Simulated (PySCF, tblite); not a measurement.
# C₃H₉Ge₂N: geometry, infrared bands and NMR shifts

What infrared bands and NMR shifts should C₃H₉Ge₂N (`[NH2][Ge@H]1[CH2]C=[CH][GeH2]1`) show?

The runs use tblite 0.8.0 and PySCF 2.14.0, with density-fitted response routines of our own; the level of theory stands in each step. All values are computed, except where a source is named. Atoms are numbered from 0 throughout.

## (1) Starting geometry

15 atoms, charge 0, multiplicity 1; geometry from: force field or distance geometry start.

Bonds of the start (Å): N0–Ge1 1.88, Ge1–C2 1.94, C2–C3 1.52, C3–C4 1.34, C4–Ge5 1.91, Ge5–Ge1 2.34, N0–H6 1.04, N0–H7 1.05, Ge1–H8 1.54, C2–H9 1.10, C2–H10 1.12, C3–H11 1.10, C4–H12 1.09, Ge5–H13 1.55, Ge5–H14 1.55.

## (2) Optimising the geometry with GFN2-xTB

The job: settings as JSON, then the geometry in Å.

```
{"job": {"kind": "relax", "xc": "GFN2-xTB", "basis": "xTB"}, "charge": 0, "multiplicity": 1}
N      2.448600    -0.361200     0.547800
Ge     1.063100     0.082700    -0.644900
C     -0.258400    -1.340700    -0.690500
C     -1.578100    -0.875400    -0.088400
C     -1.785500     0.357200     0.402000
Ge    -0.379000     1.648500     0.322500
H      1.987700    -0.583800     1.457800
H      3.000700     0.518600     0.702700
H      1.596100     0.486900    -2.033400
H      0.109200    -2.219200    -0.132800
H     -0.443500    -1.626900    -1.753000
H     -2.395900    -1.601900    -0.032500
H     -2.751000     0.634400     0.825800
H      0.092200     2.071100     1.740100
H     -0.710800     2.817600    -0.645100
```

Started as:

```sh
$ OMP_NUM_THREADS=1 python probes_run.py task.json out
```

One launch serves the whole session: the jobs run in the order shown.

The program printed:

```text
step      E/eV     max force
  0    -482.36913    1.264
  1    -482.47564    0.632
  2    -482.52599    0.581
  3    -482.55802    0.539
  4    -482.59585    0.542
  5    -482.62816    0.494
  6    -482.65307    0.401
  7    -482.67759    0.451
  8    -482.70356    0.490
  9    -482.72194    0.371
 10    -482.73236    0.226
 11    -482.73844    0.194
 12    -482.74367    0.220
 13    -482.74889    0.215
 14    -482.75391    0.180
 15    -482.75857    0.210
 16    -482.76257    0.181
 17    -482.76561    0.164
 18    -482.76816    0.142
 19    -482.77063    0.124
 20    -482.77280    0.123
 21    -482.77433    0.089
 22    -482.77528    0.079
 23    -482.77615    0.078
 24    -482.77742    0.133
 25    -482.77911    0.166
 26    -482.78083    0.131
 27    -482.78210    0.073
 28    -482.78294    0.074
 29    -482.78374    0.115
 30    -482.78486    0.131
 31    -482.78612    0.096
 32    -482.78718    0.079
 33    -482.78800    0.090
 34    -482.78881    0.119
 35    -482.78963    0.107
 36    -482.79036    0.067
 37    -482.79087    0.051
 38    -482.79126    0.066
 39    -482.79168    0.079
 40    -482.79215    0.063
 41    -482.79257    0.044
 42    -482.79283    0.037
 43    -482.79299    0.029
 44    -482.79310    0.026
 45    -482.79319    0.028
 46    -482.79329    0.034
 47    -482.79341    0.036
 48    -482.79355    0.037
 49    -482.79370    0.028
 50    -482.79381    0.030
 51    -482.79388    0.021
 52    -482.79393    0.022
 53    -482.79397    0.017
 54    -482.79403    0.016
 55    -482.79409    0.016
 56    -482.79415    0.018
 57    -482.79422    0.019
 58    -482.79428    0.019
 59    -482.79435    0.018
 60    -482.79443    0.023
 61    -482.79451    0.022
 62    -482.79457    0.014
 63    -482.79460    0.013
 64    -482.79462    0.013
 65    -482.79463    0.011
 66    -482.79464    0.009
```

Step by step: (not every step is listed)

```
step  energy from step 0 (eV)  largest force (eV/Å)
   0                   0.0000                1.2642
   1                  -0.1065                0.6316
   2                  -0.1569                0.5812
   3                  -0.1889                0.5395
   4                  -0.2267                0.5417
   5                  -0.2590                0.4939
   6                  -0.2839                0.4010
   7                  -0.3085                0.4511
   8                  -0.3344                0.4903
  13                  -0.3798                0.2149
  18                  -0.3990                0.1424
  23                  -0.4070                0.0776
  28                  -0.4138                0.0735
  33                  -0.4189                0.0903
  38                  -0.4221                0.0658
  43                  -0.4239                0.0291
  48                  -0.4244                0.0372
  53                  -0.4248                0.0171
  58                  -0.4252                0.0192
  61                  -0.4254                0.0218
  62                  -0.4254                0.0145
  63                  -0.4255                0.0135
  64                  -0.4255                0.0126
  65                  -0.4255                0.0109
  66                  -0.4255                0.0088
```

Distances of close pairs at the start and the end, largest changes first:

```
   bond  before (Å)  after (Å)  change (Å)
Ge1–Ge5       2.338      2.402      +0.064
 N0–Ge1       1.881      1.828      -0.053
 Ge1–C2       1.943      1.994      +0.052
Ge5–H14       1.553      1.507      -0.046
  N0–H7       1.050      1.011      -0.040
Ge5–H13       1.552      1.514      -0.038
 C4–Ge5       1.911      1.949      +0.038
  N0–H6       1.044      1.012      -0.032
```

The next job starts from the end point, and lists it.

## (3) Vibrational analysis with GFN2-xTB

The job: settings as JSON, then the geometry in Å.

```
{"job": {"kind": "ir", "xc": "GFN2-xTB", "basis": "xTB"}, "charge": 0, "multiplicity": 1}
N      2.483180    -0.460596     0.461166
Ge     1.105376     0.166190    -0.564112
C     -0.260924    -1.284651    -0.641408
C     -1.572949    -0.840000    -0.075963
C     -1.849340     0.383032     0.368046
Ge    -0.468728     1.756969     0.309003
H      2.226378    -0.704731     1.408793
H      3.301808     0.130080     0.509887
H      1.760751     0.413880    -1.908660
H      0.086169    -2.166430    -0.096060
H     -0.421016    -1.619153    -1.669996
H     -2.336262    -1.614276    -0.047253
H     -2.838428     0.587430     0.755506
H     -0.274822     2.340591     1.692522
H     -0.945608     2.919657    -0.523383
```

The program printed:

```text
mode    cm-1     km/mol
  1      55.6      0.61
  2     114.5      5.00
  3     164.1      1.30
  4     186.4     32.09
  5     249.0      1.37
  6     252.2      3.95
  7     275.1      0.97
  8     345.5     10.01
  9     469.9     84.90
 10     497.0    462.84
 11     538.8    114.92
 12     567.6     36.08
 13     576.8     31.12
 14     587.4     22.89
 15     619.5     22.77
 16     664.9    128.78
 17     683.2    124.73
 18     743.8     84.18
 19     767.3     11.97
 20     809.7    138.02
 21     844.8    229.25
 22     935.7      0.01
 23     976.5     21.48
 24    1094.6      6.62
 25    1136.7     21.96
 26    1231.9      4.15
 27    1311.2      1.96
 28    1436.6     12.64
 29    1496.5     28.67
 30    1642.5     48.79
 31    1856.0    247.79
 32    1875.0    717.64
 33    1946.0    622.99
 34    2921.0     35.45
 35    2948.4     23.77
 36    2977.8     92.80
 37    3033.7     67.13
 38    3408.5      4.29
 39    3436.3      1.79
```

The strongest bands and the atoms that carry them (share of the mass-weighted mode):

```
cm⁻¹  km/mol                               atoms
 497   462.8         H8 37 %, H13 23 %, H14 11 %
 665   128.8                    H7 18 %, N0 12 %
 683   124.7                    H7 26 %, H8 17 %
 810   138.0  H6 36 %, H7 26 %, H8 17 %, N0 11 %
 845   229.2                  H13 47 %, H14 45 %
1856   247.8         H8 44 %, H13 44 %, H14 11 %
1875   717.6         H8 54 %, H13 33 %, H14 12 %
1946   623.0                  H14 77 %, H13 22 %
```

## (4) NMR shieldings: PBE0/pcSseg-1

Settings changed since step 3:

```diff
@@ -1,2 +1,2 @@
-{"job": {"kind": "ir", "xc": "GFN2-xTB", "basis": "xTB"}, "charge": 0, "multiplicity": 1}
+{"job": {"kind": "nmr", "xc": "PBE0", "basis": "pcSseg-1"}, "charge": 0, "multiplicity": 1}
 N      2.483180    -0.460596     0.461166
```

Level: GIAO PBE0/pcSseg-1 NMR shielding, non-relativistic, gas phase.

The program printed:

```text
coarse grid: 57744 points
cycle   1  E = -4327.1620583128  dE = -7.213e-01  |g| = 1.269e+00  |ddm| = 3.770e+00
cycle   2  E = -4327.0559125472  dE =  1.061e-01  |g| = 1.378e+00  |ddm| = 1.435e+00
cycle   3  E = -4327.2876891478  dE = -2.318e-01  |g| = 1.933e-01  |ddm| = 1.053e+00
cycle   4  E = -4327.2952402714  dE = -7.551e-03  |g| = 7.450e-02  |ddm| = 2.228e-01
cycle   5  E = -4327.2962493134  dE = -1.009e-03  |g| = 1.315e-02  |ddm| = 6.582e-02
cycle   6  E = -4327.2962915790  dE = -4.227e-05  |g| = 4.521e-03  |ddm| = 1.597e-02
cycle   7  E = -4327.2962958532  dE = -4.274e-06  |g| = 1.671e-03  |ddm| = 4.879e-03
final grid: 119040 points
cycle   8  E = -4327.2962239012  dE =  1.397e-06  |g| = 2.918e-03  |ddm| = 5.120e-03
cycle   9  E = -4327.2962187098  dE =  5.191e-06  |g| = 5.347e-03  |ddm| = 7.399e-03
cycle  10  E = -4327.2962261526  dE = -7.443e-06  |g| = 2.538e-04  |ddm| = 4.654e-03
cycle  11  E = -4327.2962261692  dE = -1.661e-08  |g| = 4.476e-05  |ddm| = 2.838e-04
cycle  12  E = -4327.2962261695  dE = -3.211e-10  |g| = 5.630e-06  |ddm| = 4.131e-05
converged SCF energy = -4327.2962261695

GIAO shielding tensors (ppm)
atom      isotropic    diamagn.    paramagn.     s11        s22        s33       span
  0 N      263.855     317.845     -53.990    227.228    256.321    308.016     80.788
  1 Ge    1375.457    2754.991   -1379.534   1222.970   1392.906   1510.494    287.524
  2 C      155.726     252.110     -96.384    135.272    151.673    180.234     44.961
  3 C       29.972     254.816    -224.844    -89.021     30.292    148.645    237.666
  4 C       52.394     258.499    -206.105    -51.492     53.162    155.512    207.004
  5 Ge    1595.818    2755.147   -1159.329   1536.765   1579.391   1671.298    134.533
  6 H       32.152      32.412      -0.260     23.541     29.246     43.668     20.126
  7 H       31.978      29.849       2.130     23.208     27.574     45.152     21.944
  8 H       26.524      28.588      -2.064     19.724     21.489     38.360     18.636
  9 H       29.747      31.070      -1.323     24.651     28.318     36.271     11.621
 10 H       29.269      30.131      -0.861     23.943     27.245     36.620     12.677
 11 H       24.452      29.801      -5.349     21.564     25.101     26.691      5.127
 12 H       25.227      30.701      -5.474     22.647     25.809     27.226      4.579
 13 H       27.724      29.135      -1.412     21.481     21.621     40.070     18.589
 14 H       27.809      28.930      -1.121     21.328     21.465     40.633     19.304
```

Wall time 36 s (1 thread of Arm Neoverse V2, shared host); peak memory 0.83 GiB.

The references, computed at this level on geometries of the same kind, shield at (ppm): ¹H TMS 31.72, ¹³C TMS 186.9, ¹⁵N NH3 267.7, ⁷³Ge GeMe4 1331. Their shielding less the atom's gives the shift. The references are single molecules in the gas phase, so shifts against H2O, NH3, PH3, H3PO4 or CFCl3 are not on the usual liquid scales and can be off by tens of ppm. Atoms listed in one row are averaged.

```
 atoms                                                       environment  σ (ppm)  δ (ppm)
    C3                                                         alkene CH     30.0    157.0
    C4                                                         alkene CH     52.4    134.5
    C2                                      allylic sp3 CH2 bonded to Ge    155.7     31.2
   H11                                          hydrogen on an alkene CH    24.45     7.27
   H12                                          hydrogen on an alkene CH    25.23     6.49
    H8  hydrogen on a germanium bonded to C, Ge, N, in a 5-membered ring    26.52     5.19
   H13     hydrogen on a germanium bonded to C, Ge, in a 5-membered ring    27.72     3.99
   H14     hydrogen on a germanium bonded to C, Ge, in a 5-membered ring    27.81     3.91
   H10                       hydrogen on an allylic sp3 CH2 bonded to Ge    29.27     2.45
    H9                       hydrogen on an allylic sp3 CH2 bonded to Ge    29.75     1.97
H6, H7                               hydrogen on a nitrogen bonded to Ge    32.06    -0.35
    N0                                        nitrogen bonded to Ge, 2 H    263.9      3.9
   Ge1             germanium bonded to C, Ge, N, H, in a 5-membered ring     1375      -44
   Ge5              germanium bonded to C, Ge, 2 H, in a 5-membered ring     1596     -265
```

The run also stored atomic charges by several schemes (e):

```
atoms  Mulliken    IAO  Hirshfeld  ESP fit
   N0     -0.66  -0.79      -0.33    -0.97
  Ge1      0.56   0.65       0.32     0.35
   C2     -0.46  -0.52      -0.15     0.04
   C3     -0.12  -0.11      -0.04    -0.16
   C4     -0.41  -0.41      -0.16    -0.27
  Ge5      0.23   0.30       0.20     0.04
```

Mayer bond orders: N0–Ge1 0.95, Ge1–C2 0.92, C2–C3 1.02, C3–C4 1.88, C4–Ge5 0.89, Ge5–Ge1 0.90.

Ring of atoms Ge1, C2, C3, C4, Ge5: NICS(0) -2.2, NICS(1) -3.0, NICS(1)zz -0.5 ppm (means of both faces).

## (5) What came out

| quantity | value |
| --- | --- |
| strongest single infrared mode (GFN2-xTB) | 1875 cm⁻¹, 718 km/mol |
| zero-point energy (GFN2-xTB) | 65.3 kcal/mol |
| ¹³C shifts against TMS (PBE0/pcSseg-1) | 157.0, 134.5, 31.2 ppm |
| ¹H shifts against TMS (PBE0/pcSseg-1, means over atoms taken as alike) | 7.27, 6.49, 5.19, 3.99, 3.91, 2.45, 1.97, -0.35 ppm |
| ¹⁵N shifts against NH3 (PBE0/pcSseg-1) | 3.9 ppm |
| ⁷³Ge shifts against GeMe4 (PBE0/pcSseg-1) | -44, -265 ppm |

In words: Over 66 steps the energy fell by 0.426 eV; of the close pairs, Ge1–Ge5 changed most, 2.338 to 2.402 Å. All 39 modes are real, so the xTB geometry is a minimum. The strongest single mode, at 1875 cm⁻¹, moves mainly H8 and H13. GFN2-xTB is a fitted tight-binding method: band positions and strengths are rough. Its intensities can rank the bands wrongly. At PBE0/pcSseg-1: Shielding is most anisotropic at Ge1 (span 288 ppm, paramagnetic term -1380 ppm). Spin-orbit coupling is left out, which matters for shieldings and couplings at and beside the heavy atoms.
